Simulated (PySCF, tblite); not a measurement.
# Sc2F6: changes of charge

What do calculations give for the changes of charge of Sc2F6?

Computed with tblite 0.8.0 and PySCF 2.14.0 and routines of our own; the level stands in each step. Atoms count from 0.

## Step 1: The system as given

8 atoms, charge 0, multiplicity 1; geometry from: start built from the parent or by distance geometry.

## Step 2: Optimising the geometry with GFN2-xTB

What the job is given:

```
{"job": {"kind": "relax", "xc": "GFN2-xTB", "basis": "xTB"}, "charge": 0, "multiplicity": 1}
Sc    -0.531400    -1.007600    -1.058000
F     -2.204400    -0.914000    -1.663000
F      0.458700    -2.288100    -1.716900
F     -0.358100    -0.726500     0.871200
Sc     0.544600     0.998800     1.063300
F     -0.452600     2.280000     1.709200
F      2.192300     0.925600     1.633200
F      0.369000     0.750700    -0.888200
```

Started as:

```
> OMP_NUM_THREADS=1 python redox_run.py task.json out
```

The driver reads the jobs from task.json and runs them one after another.

What it wrote:

```text
step      E/eV     max force
  0    -843.28027    0.528
  1    -843.28666    0.280
  2    -843.28991    0.107
  3    -843.29036    0.092
  4    -843.29131    0.068
  5    -843.29142    0.052
  6    -843.29153    0.020
  7    -843.29156    0.020
  8    -843.29162    0.023
  9    -843.29165    0.015
 10    -843.29166    0.008
```

Hardware: 1 thread of Arm Neoverse V2, shared host.

The steps of the relaxation:

| step | energy from step 0 (eV) | largest force (eV/Å) |
| --- | --- | --- |
| 0 | 0.0000 | 0.5275 |
| 1 | -0.0064 | 0.2804 |
| 2 | -0.0096 | 0.1068 |
| 3 | -0.0101 | 0.0918 |
| 4 | -0.0110 | 0.0682 |
| 5 | -0.0112 | 0.0516 |
| 6 | -0.0113 | 0.0200 |
| 7 | -0.0113 | 0.0197 |
| 8 | -0.0113 | 0.0229 |
| 9 | -0.0114 | 0.0154 |
| 10 | -0.0114 | 0.0079 |

Distances of close pairs at the start and the end, largest changes first:

| bond | before (Å) | after (Å) | change (Å) |
| --- | --- | --- | --- |
| Sc0–F1 | 1.781 | 1.749 | -0.032 |
| F3–Sc4 | 1.957 | 1.971 | +0.014 |
| Sc0–F3 | 1.957 | 1.970 | +0.013 |
| Sc0–F7 | 1.983 | 1.971 | -0.012 |
| Sc0–Sc4 | 3.112 | 3.104 | -0.008 |
| Sc4–F6 | 1.745 | 1.749 | +0.004 |
| Sc4–F7 | 1.975 | 1.972 | -0.004 |
| Sc4–F5 | 1.747 | 1.749 | +0.002 |

The next job starts from the end point, and lists it.

## Step 3: Vibrational analysis with GFN2-xTB

What the job is given:

```
{"job": {"kind": "ir", "xc": "GFN2-xTB", "basis": "xTB"}, "charge": 0, "multiplicity": 1}
Sc    -0.540298    -0.997866    -1.061089
F     -2.182336    -0.916892    -1.658886
F      0.451442    -2.281394    -1.716365
F     -0.361466    -0.739147     0.883680
Sc     0.544943     1.003052     1.049278
F     -0.449972     2.279874     1.712925
F      2.190369     0.926007     1.638371
F      0.365433     0.745200    -0.897045
```

What it wrote:

```text
mode    cm-1     km/mol
  1      46.6      0.00
  2      49.6      5.56
  3      75.6      0.00
  4     108.4    109.94
  5     112.1      0.00
  6     119.3      0.01
  7     129.1      0.00
  8     143.0     81.47
  9     200.6     74.96
 10     221.2      0.00
 11     241.2      0.01
 12     318.9    245.85
 13     332.5    154.85
 14     380.3      0.00
 15     553.3    220.59
 16     568.7      0.02
 17     621.8      0.00
 18     627.4    281.34
ZPE 29.008  H(298)-E 63.283  G(298)-E -68.970 kJ/mol  S 443.58 J/(mol K)
```

The strongest bands and the atoms that carry them (share of the mass-weighted mode):

| cm⁻¹ | km/mol | atoms |
| --- | --- | --- |
| 50 | 5.6 | F1 20 %, F2 20 %, F6 20 %, F5 20 % |
| 108 | 109.9 | F5 15 %, F1 15 %, F2 15 %, F6 15 % |
| 143 | 81.5 | F2 19 %, F1 19 %, F5 19 %, F6 19 % |
| 201 | 75.0 | F7 32 %, F3 32 % |
| 319 | 245.8 | F7 31 %, F3 30 %, Sc0 19 %, Sc4 19 % |
| 332 | 154.8 | F3 36 %, F7 35 % |
| 553 | 220.6 | F5 19 %, F6 19 %, F2 18 %, F1 18 % |
| 627 | 281.3 | Sc4 20 %, Sc0 20 %, F6 15 %, F1 15 % |

## Step 4: Geometry optimisation at PBE0-D3(BJ)/def2-SVP

The job, as its differences from that of step 3:

```diff
@@ -1,2 +1,2 @@
-{"job": {"kind": "ir", "xc": "GFN2-xTB", "basis": "xTB"}, "charge": 0, "multiplicity": 1}
+{"job": {"xc": "PBE0", "basis": "def2-SVP", "d3": "d3bj", "grid": 1, "kind": "geom"}, "charge": 0, "multiplicity": 1}
 Sc    -0.540298    -0.997866    -1.061089
```

What it wrote:

```text
step   0  E = -2119.46212447  max force = 0.039410
step   1  E = -2119.47031601  max force = 0.021575
step   2  E = -2119.47440077  max force = 0.002551
step   3  E = -2119.47451312  max force = 0.002294
step   4  E = -2119.47460058  max force = 0.000599
step   5  E = -2119.47464618  max force = 0.001825
step   6  E = -2119.47445487  max force = 0.005689
step   7  E = -2119.47472095  max force = 0.003443
step   8  E = -2119.47488054  max force = 0.000932
step   9  E = -2119.47491470  max force = 0.000499
step  10  E = -2119.47492410  max force = 0.000693
step  11  E = -2119.47492229  max force = 0.000343
optimisation converged
```

Run time: 2.4 min. Hardware: 1 thread of Arm Neoverse V2, shared host.

Step by step: (the energy doesn't fall at every step)

| step | energy from step 0 (eV) | largest force component (eV/Å) |
| --- | --- | --- |
| 0 | 0.0000 | 2.0265 |
| 1 | -0.2229 | 1.1094 |
| 2 | -0.3341 | 0.1312 |
| 3 | -0.3371 | 0.1180 |
| 4 | -0.3395 | 0.0308 |
| 5 | -0.3407 | 0.0938 |
| 6 | -0.3355 | 0.2925 |
| 7 | -0.3428 | 0.1770 |
| 8 | -0.3471 | 0.0479 |
| 9 | -0.3480 | 0.0257 |
| 10 | -0.3483 | 0.0356 |
| 11 | -0.3482 | 0.0176 |

Distances of close pairs at the start and the end, largest changes first:

| bond | before (Å) | after (Å) | change (Å) |
| --- | --- | --- | --- |
| Sc0–Sc4 | 3.104 | 3.190 | +0.086 |
| Sc0–F1 | 1.749 | 1.808 | +0.059 |
| Sc4–F6 | 1.749 | 1.808 | +0.059 |
| Sc0–F2 | 1.749 | 1.807 | +0.058 |
| Sc4–F5 | 1.749 | 1.808 | +0.058 |
| Sc0–F3 | 1.970 | 2.028 | +0.058 |
| Sc4–F7 | 1.972 | 2.028 | +0.056 |
| F3–Sc4 | 1.971 | 2.026 | +0.055 |

The final coordinates are the input of the step that follows.

| at the end point | value |
| --- | --- |
| point group (found at 0.08 Å tolerance) | D2h |
| rotational constants (GHz, main isotopes) | 2.134, 0.642, 0.559 |
| dipole moment (D) | 0.00 |

## Step 5: Single point (Sc2F6): PBE0-D3(BJ)/ma-def2-SVP

Geometry: PBE0-D3(BJ)/def2-SVP.

What the job is given:

```
{"job": {"kind": "sp", "xc": "PBE0", "basis": "ma-def2-SVP", "d3": "d3bj", "grid": 2}, "charge": 0, "multiplicity": 1}
Sc    -0.364693    -1.174047    -1.018566
F     -2.006124    -1.344172    -1.757922
F      0.846466    -2.413932    -1.531159
F     -0.348668    -0.715221     0.956388
Sc     0.368611     1.179038     1.006262
F     -0.840196     2.421144     1.519166
F      2.010427     1.345321     1.745605
F      0.351382     0.720649    -0.968789
```

What it wrote:

```text
coarse grid: 46680 points
cycle   1  E = -2119.3576213312  dE = -2.233e-01  |g| = 9.135e-01  |ddm| = 4.185e+00
cycle   2  E = -2119.3079202223  dE =  4.970e-02  |g| = 1.148e+00  |ddm| = 1.969e+00
cycle   3  E = -2119.4933699215  dE = -1.854e-01  |g| = 2.811e-01  |ddm| = 6.669e-01
cycle   4  E = -2119.5112314642  dE = -1.786e-02  |g| = 3.411e-02  |ddm| = 3.833e-01
cycle   5  E = -2119.5113881022  dE = -1.566e-04  |g| = 1.757e-02  |ddm| = 2.837e-02
cycle   6  E = -2119.5114401037  dE = -5.200e-05  |g| = 2.142e-03  |ddm| = 1.473e-02
cycle   7  E = -2119.5114409188  dE = -8.151e-07  |g| = 3.407e-04  |ddm| = 2.175e-03
final grid: 95704 points
cycle   8  E = -2119.5112102226  dE = -4.196e-07  |g| = 3.549e-04  |ddm| = 2.254e-03
cycle   9  E = -2119.5112102160  dE =  6.599e-09  |g| = 4.149e-04  |ddm| = 7.104e-04
cycle  10  E = -2119.5112102428  dE = -2.680e-08  |g| = 8.710e-05  |ddm| = 3.554e-04
cycle  11  E = -2119.5112102440  dE = -1.238e-09  |g| = 1.211e-05  |ddm| = 5.862e-05
converged SCF energy = -2119.5112102440
```

It took 11 s on 1 thread of Arm Neoverse V2, shared host; peak memory 0.68 GiB.

## Step 6: Single point (Sc2F6+ (doublet)): PBE0-D3(BJ)/ma-def2-SVP

Geometry: PBE0-D3(BJ)/def2-SVP, that of another charge or spin state.

The job, as its differences from that of step 5:

```diff
@@ -1,2 +1,2 @@
-{"job": {"kind": "sp", "xc": "PBE0", "basis": "ma-def2-SVP", "d3": "d3bj", "grid": 2}, "charge": 0, "multiplicity": 1}
+{"job": {"kind": "sp", "xc": "PBE0", "basis": "ma-def2-SVP", "d3": "d3bj", "grid": 2}, "charge": 1, "multiplicity": 2}
 Sc    -0.364693    -1.174047    -1.018566
```

What it wrote:

```text
final grid: 95704 points
cycle   1  E = -2119.0115124967  dE =  1.554e-07  |g| = 5.516e-04  |ddm| = 6.970e-04
cycle   2  E = -2119.0114918054  dE =  2.069e-05  |g| = 6.372e-03  |ddm| = 8.072e-03
cycle   3  E = -2119.0115126490  dE = -2.084e-05  |g| = 1.075e-04  |ddm| = 7.419e-03
cycle   4  E = -2119.0115126536  dE = -4.618e-09  |g| = 1.295e-05  |ddm| = 8.484e-05
converged SCF energy = -2119.0115126536
```

Run time: 6.5 min. Hardware: 1 thread of Arm Neoverse V2, shared host; peak memory 0.91 GiB.

## Step 7: Optimising the geometry with GFN2-xTB

This step treats Sc₂F₆+ (doublet).

What the job is given:

```
{"job": {"kind": "relax", "xc": "GFN2-xTB", "basis": "xTB"}, "charge": 1, "multiplicity": 2}
Sc    -0.348400    -1.180200    -1.023800
F     -2.016900    -1.335500    -1.780900
F      0.863900    -2.421500    -1.528000
F     -0.351200    -0.700600     0.935800
Sc     0.365400     1.175200     1.017600
F     -0.851200     2.419400     1.510400
F      2.010800     1.351100     1.734600
F      0.362800     0.729700    -0.963800
```

What it wrote:

```text
step      E/eV     max force
  0    -825.85127    0.691
  1    -825.86857    0.614
  2    -825.91020    0.396
  3    -825.91329    0.219
  4    -825.91519    0.072
  5    -825.91564    0.038
  6    -825.91574    0.036
  7    -825.91601    0.039
  8    -825.91626    0.039
  9    -825.91648    0.038
 10    -825.91662    0.037
 11    -825.91676    0.034
 12    -825.91692    0.038
 13    -825.91713    0.046
 14    -825.91737    0.066
 15    -825.91762    0.069
 16    -825.91785    0.050
 17    -825.91797    0.023
 18    -825.91802    0.017
 19    -825.91804    0.015
 20    -825.91806    0.011
 21    -825.91808    0.008
```

Hardware: 1 thread of Arm Neoverse V2, shared host.

Step by step:

| step | energy from step 0 (eV) | largest force (eV/Å) |
| --- | --- | --- |
| 0 | 0.0000 | 0.6911 |
| 1 | -0.0173 | 0.6138 |
| 2 | -0.0589 | 0.3962 |
| 3 | -0.0620 | 0.2185 |
| 4 | -0.0639 | 0.0720 |
| 5 | -0.0644 | 0.0381 |
| 6 | -0.0645 | 0.0356 |
| 7 | -0.0647 | 0.0389 |
| 8 | -0.0650 | 0.0385 |
| 9 | -0.0652 | 0.0377 |
| 10 | -0.0653 | 0.0373 |
| 11 | -0.0655 | 0.0335 |
| 12 | -0.0657 | 0.0380 |
| 13 | -0.0659 | 0.0463 |
| 14 | -0.0661 | 0.0656 |
| 15 | -0.0664 | 0.0687 |
| 16 | -0.0666 | 0.0500 |
| 17 | -0.0667 | 0.0227 |
| 18 | -0.0667 | 0.0171 |
| 19 | -0.0668 | 0.0148 |
| 20 | -0.0668 | 0.0107 |
| 21 | -0.0668 | 0.0081 |

Distances of close pairs at the start and the end, largest changes first:

| bond | before (Å) | after (Å) | change (Å) |
| --- | --- | --- | --- |
| Sc0–F7 | 2.039 | 1.984 | -0.055 |
| Sc0–F1 | 1.839 | 1.790 | -0.048 |
| Sc4–F7 | 2.031 | 1.984 | -0.047 |
| Sc0–F3 | 2.017 | 1.984 | -0.033 |
| F3–Sc4 | 2.010 | 1.984 | -0.026 |
| Sc4–F5 | 1.809 | 1.790 | -0.019 |
| Sc0–F2 | 1.807 | 1.790 | -0.016 |
| Sc4–F6 | 1.803 | 1.790 | -0.013 |

The end geometry stands in the next job.

## Step 8: Harmonic vibrations with GFN2-xTB

What the job is given:

```
{"job": {"kind": "ir", "xc": "GFN2-xTB", "basis": "xTB"}, "charge": 1, "multiplicity": 2}
Sc    -0.355459    -1.169081    -1.034227
F     -1.966464    -1.372297    -1.788522
F      0.810746    -2.427046    -1.547051
F     -0.327395    -0.676749     0.887827
Sc     0.363633     1.178734     1.009498
F     -0.803656     2.431406     1.531129
F      1.977642     1.385960     1.755091
F      0.336272     0.686678    -0.911890
```

What it wrote:

```text
mode    cm-1     km/mol
  1      37.1      0.00
  2      39.1      6.57
  3      51.9      0.00
  4      81.9     78.70
  5      88.2      0.01
  6      94.8      0.00
  7     101.5      0.01
  8     106.1     38.52
  9     189.6     61.41
 10     204.9      0.00
 11     215.5      0.01
 12     290.8      7.89
 13     306.6    212.68
 14     403.8      0.08
 15     463.0     19.19
 16     492.7      0.19
 17     493.6      0.42
 18     516.7      0.01
ZPE 24.987  H(298)-E 61.205  G(298)-E -77.245 kJ/mol  S 464.36 J/(mol K)
```

The strongest bands and the atoms that carry them (share of the mass-weighted mode):

| cm⁻¹ | km/mol | atoms |
| --- | --- | --- |
| 39 | 6.6 | F5 22 %, F6 22 %, F2 21 %, F1 21 % |
| 82 | 78.7 | F5 16 %, F6 16 %, F1 15 %, F2 15 % |
| 106 | 38.5 | F1 20 %, F2 19 %, F6 19 %, F5 19 % |
| 190 | 61.4 | F7 35 %, F3 35 % |
| 291 | 7.9 | F7 38 %, F3 38 % |
| 307 | 212.7 | F3 32 %, F7 32 %, Sc4 18 %, Sc0 18 % |
| 463 | 19.2 | F2 20 %, F1 20 %, F5 20 %, F6 20 % |
| 494 | 0.4 | Sc4 37 %, F6 30 %, F5 30 % |

## Step 9: Relaxing the molecule at PBE0-D3(BJ)/def2-SVP

This step treats Sc2F6+ (doublet).

The job, as its differences from that of step 8:

```diff
@@ -1,2 +1,2 @@
-{"job": {"kind": "ir", "xc": "GFN2-xTB", "basis": "xTB"}, "charge": 1, "multiplicity": 2}
+{"job": {"xc": "PBE0", "basis": "def2-SVP", "d3": "d3bj", "grid": 1, "kind": "geom"}, "charge": 1, "multiplicity": 2}
 Sc    -0.355459    -1.169081    -1.034227
```

What it wrote:

```text
step   0  E = -2118.98618192  max force = 0.025901
step   1  E = -2118.98436632  max force = 0.023314
step   2  E = -2118.99225227  max force = 0.005346
step   3  E = -2118.99261104  max force = 0.001347
step   4  E = -2118.99249735  max force = 0.002042
step   5  E = -2118.99261267  max force = 0.001449
step   6  E = -2118.99263800  max force = 0.002221
step   7  E = -2118.99267150  max force = 0.003122
step   8  E = -2118.99274106  max force = 0.004190
step   9  E = -2118.99286942  max force = 0.005385
step  10  E = -2118.99308311  max force = 0.006526
step  11  E = -2118.99339297  max force = 0.007238
step  12  E = -2118.99376297  max force = 0.006977
step  13  E = -2118.99440071  max force = 0.002872
step  14  E = -2118.99450794  max force = 0.000928
step  15  E = -2118.99467501  max force = 0.002624
step  16  E = -2118.99232613  max force = 0.016643
step  17  E = -2118.99421373  max force = 0.008850
step  18  E = -2118.99480459  max force = 0.004753
step  19  E = -2118.99477030  max force = 0.001666
step  20  E = -2118.99483485  max force = 0.000935
step  21  E = -2118.99485686  max force = 0.000463
step  22  E = -2118.99485755  max force = 0.000418
optimisation converged
```

Run time: 13 min. Hardware: 1 thread of Arm Neoverse V2, shared host; peak memory 0.77 GiB.

The steps of the relaxation: (the energy doesn't fall at every step)

| step | energy from step 0 (eV) | largest force component (eV/Å) |
| --- | --- | --- |
| 0 | 0.0000 | 1.3319 |
| 1 | 0.0494 | 1.1989 |
| 2 | -0.1652 | 0.2749 |
| 3 | -0.1749 | 0.0693 |
| 4 | -0.1719 | 0.1050 |
| 5 | -0.1750 | 0.0745 |
| 6 | -0.1757 | 0.1142 |
| 7 | -0.1766 | 0.1605 |
| 8 | -0.1785 | 0.2155 |
| 9 | -0.1820 | 0.2769 |
| 10 | -0.1878 | 0.3356 |
| 11 | -0.1962 | 0.3722 |
| 12 | -0.2063 | 0.3588 |
| 13 | -0.2236 | 0.1477 |
| 14 | -0.2266 | 0.0477 |
| 15 | -0.2311 | 0.1349 |
| 16 | -0.1672 | 0.8558 |
| 17 | -0.2186 | 0.4551 |
| 18 | -0.2346 | 0.2444 |
| 19 | -0.2337 | 0.0857 |
| 20 | -0.2355 | 0.0481 |
| 21 | -0.2361 | 0.0238 |
| 22 | -0.2361 | 0.0215 |

Close pairs (by a distance rule), those that changed most:

| bond | before (Å) | after (Å) | change (Å) |
| --- | --- | --- | --- |
| Sc0–F1 | 1.790 | 1.944 | +0.153 |
| Sc4–F6 | 1.790 | 1.942 | +0.152 |
| F3–Sc4 | 1.984 | 2.010 | +0.026 |
| Sc4–F7 | 1.984 | 2.009 | +0.026 |
| Sc0–F7 | 1.984 | 2.009 | +0.025 |
| Sc0–F3 | 1.984 | 2.009 | +0.024 |
| Sc0–F2 | 1.790 | 1.769 | -0.021 |
| Sc4–F5 | 1.790 | 1.769 | -0.021 |

The final coordinates are the input of the step that follows.

| at the end point | value |
| --- | --- |
| point group (found at 0.08 Å tolerance) | C2h |
| rotational constants (GHz, main isotopes) | 2.104, 0.629, 0.542 |
| ⟨S²⟩ | 0.759 |

## Step 10: Single point (Sc₂F₆): PBE0-D3(BJ)/ma-def2-SVP

Geometry: PBE0-D3(BJ)/def2-SVP, that of another charge or spin state.

What the job is given:

```
{"job": {"kind": "sp", "xc": "PBE0", "basis": "ma-def2-SVP", "d3": "d3bj", "grid": 2}, "charge": 0, "multiplicity": 1}
Sc    -0.223214    -1.100603    -1.148817
F     -1.892210    -1.372184    -2.107373
F      1.089077    -2.186197    -1.627002
F     -0.337125    -0.795168     0.833262
Sc     0.233821     1.109924     1.123493
F     -1.079853     2.194738     1.600269
F      1.897836     1.385656     2.086614
F      0.348394     0.803911    -0.859043
```

What it wrote:

```text
coarse grid: 46680 points
cycle   1  E = -2119.3461598960  dE = -2.680e-01  |g| = 9.212e-01  |ddm| = 4.310e+00
cycle   2  E = -2119.2367840640  dE =  1.094e-01  |g| = 1.290e+00  |ddm| = 1.939e+00
cycle   3  E = -2119.4803416802  dE = -2.436e-01  |g| = 2.846e-01  |ddm| = 7.853e-01
cycle   4  E = -2119.4991273471  dE = -1.879e-02  |g| = 4.391e-02  |ddm| = 4.423e-01
cycle   5  E = -2119.4994069332  dE = -2.796e-04  |g| = 1.777e-02  |ddm| = 3.312e-02
cycle   6  E = -2119.4994626067  dE = -5.567e-05  |g| = 2.232e-03  |ddm| = 1.833e-02
cycle   7  E = -2119.4994634850  dE = -8.783e-07  |g| = 5.349e-04  |ddm| = 2.542e-03
final grid: 95704 points
cycle   8  E = -2119.4990404839  dE = -4.152e-07  |g| = 8.979e-04  |ddm| = 2.361e-03
cycle   9  E = -2119.4990401569  dE =  3.270e-07  |g| = 1.643e-03  |ddm| = 1.563e-03
cycle  10  E = -2119.4990406227  dE = -4.659e-07  |g| = 7.342e-05  |ddm| = 9.670e-04
cycle  11  E = -2119.4990406235  dE = -7.858e-10  |g| = 2.657e-05  |ddm| = 8.821e-05
converged SCF energy = -2119.4990406235
```

Wall time 11 s (1 thread of Arm Neoverse V2, shared host); peak memory 0.74 GiB.

## Step 11: Single point (Sc2F6+ (doublet)): PBE0-D3(BJ)/ma-def2-SVP

Geometry: PBE0-D3(BJ)/def2-SVP.

The job, as its differences from that of step 10:

```diff
@@ -1,2 +1,2 @@
-{"job": {"kind": "sp", "xc": "PBE0", "basis": "ma-def2-SVP", "d3": "d3bj", "grid": 2}, "charge": 0, "multiplicity": 1}
+{"job": {"kind": "sp", "xc": "PBE0", "basis": "ma-def2-SVP", "d3": "d3bj", "grid": 2}, "charge": 1, "multiplicity": 2}
 Sc    -0.223214    -1.100603    -1.148817
```

What it wrote:

```text
final grid: 95704 points
cycle   1  E = -2118.9932987955  dE =  2.495e-02  |g| = 2.223e-01  |ddm| = 2.241e-01
cycle   2  E = -2118.6665760240  dE =  3.267e-01  |g| = 8.776e-01  |ddm| = 8.452e-01
cycle   3  E = -2118.9341047113  dE = -2.675e-01  |g| = 3.879e-01  |ddm| = 4.027e-01
cycle   4  E = -2119.0029002724  dE = -6.880e-02  |g| = 1.722e-01  |ddm| = 5.589e-01
cycle   5  E = -2119.0057669238  dE = -2.867e-03  |g| = 1.560e-01  |ddm| = 3.499e-02
cycle   6  E = -2119.0147324600  dE = -8.966e-03  |g| = 8.597e-02  |ddm| = 7.634e-02
cycle   7  E = -2119.0156833715  dE = -9.509e-04  |g| = 7.365e-02  |ddm| = 1.417e-02
cycle   8  E = -2119.0153117895  dE =  3.716e-04  |g| = 7.802e-02  |ddm| = 8.620e-03
cycle   9  E = -2119.0158847137  dE = -5.729e-04  |g| = 7.044e-02  |ddm| = 9.417e-03
cycle  10  E = -2119.0161969473  dE = -3.122e-04  |g| = 6.577e-02  |ddm| = 4.894e-03
cycle  11  E = -2119.0174160423  dE = -1.219e-03  |g| = 4.319e-02  |ddm| = 2.138e-02
cycle  12  E = -2119.0183086610  dE = -8.926e-04  |g| = 6.923e-03  |ddm| = 3.311e-02
cycle  13  E = -2119.0183250538  dE = -1.639e-05  |g| = 4.338e-03  |ddm| = 3.945e-03
cycle  14  E = -2119.0183354140  dE = -1.036e-05  |g| = 6.276e-04  |ddm| = 4.342e-03
cycle  15  E = -2119.0183362228  dE = -8.088e-07  |g| = 4.971e-04  |ddm| = 2.045e-03
cycle  16  E = -2119.0183370798  dE = -8.569e-07  |g| = 8.581e-04  |ddm| = 4.166e-03
cycle  17  E = -2119.0183378308  dE = -7.510e-07  |g| = 1.660e-04  |ddm| = 2.726e-03
cycle  18  E = -2119.0183378937  dE = -6.284e-08  |g| = 2.738e-04  |ddm| = 9.074e-04
cycle  19  E = -2119.0183379826  dE = -8.895e-08  |g| = 1.276e-04  |ddm| = 1.344e-03
cycle  20  E = -2119.0183379748  dE =  7.780e-09  |g| = 2.395e-04  |ddm| = 7.232e-04
cycle  21  E = -2119.0183380018  dE = -2.701e-08  |g| = 5.037e-05  |ddm| = 1.864e-04
cycle  22  E = -2119.0183380029  dE = -1.094e-09  |g| = 2.218e-05  |ddm| = 8.056e-05
converged SCF energy = -2119.0183380029
```

Run time: 8.7 min. Hardware: 1 thread of Arm Neoverse V2, shared host; peak memory 0.92 GiB.

## Step 12: Single point (Sc2F6): PBE0-D3(BJ)/ma-def2-SVP in dimethylsulfoxide

Geometry: PBE0-D3(BJ)/def2-SVP.

What the job is given:

```
{"job": {"kind": "sp", "xc": "PBE0", "basis": "ma-def2-SVP", "d3": "d3bj", "grid": 2, "solvent": "dimethylsulfoxide"}, "charge": 0, "multiplicity": 1}
Sc    -0.364693    -1.174047    -1.018566
F     -2.006124    -1.344172    -1.757922
F      0.846466    -2.413932    -1.531159
F     -0.348668    -0.715221     0.956388
Sc     0.368611     1.179038     1.006262
F     -0.840196     2.421144     1.519166
F      2.010427     1.345321     1.745605
F      0.351382     0.720649    -0.968789
```

What it wrote:

```text
final grid: 95704 points
cycle   1  E = -2119.5337385536  dE = -8.057e-04  |g| = 7.319e-02  |ddm| = 2.953e-01
cycle   2  E = -2119.5311538176  dE =  2.585e-03  |g| = 1.416e-01  |ddm| = 1.900e-01
cycle   3  E = -2119.5348514218  dE = -3.698e-03  |g| = 6.247e-03  |ddm| = 9.837e-02
cycle   4  E = -2119.5348595866  dE = -8.165e-06  |g| = 9.460e-04  |ddm| = 1.179e-02
cycle   5  E = -2119.5348596691  dE = -8.245e-08  |g| = 7.440e-04  |ddm| = 1.198e-03
cycle   6  E = -2119.5348597642  dE = -9.519e-08  |g| = 1.376e-04  |ddm| = 7.351e-04
cycle   7  E = -2119.5348597675  dE = -3.290e-09  |g| = 1.559e-05  |ddm| = 1.467e-04
converged SCF energy = -2119.5348597675
```

Run time: 9.4 s. Hardware: 1 thread of Arm Neoverse V2, shared host; peak memory 0.73 GiB.

(Continued in part 2 of 2.)
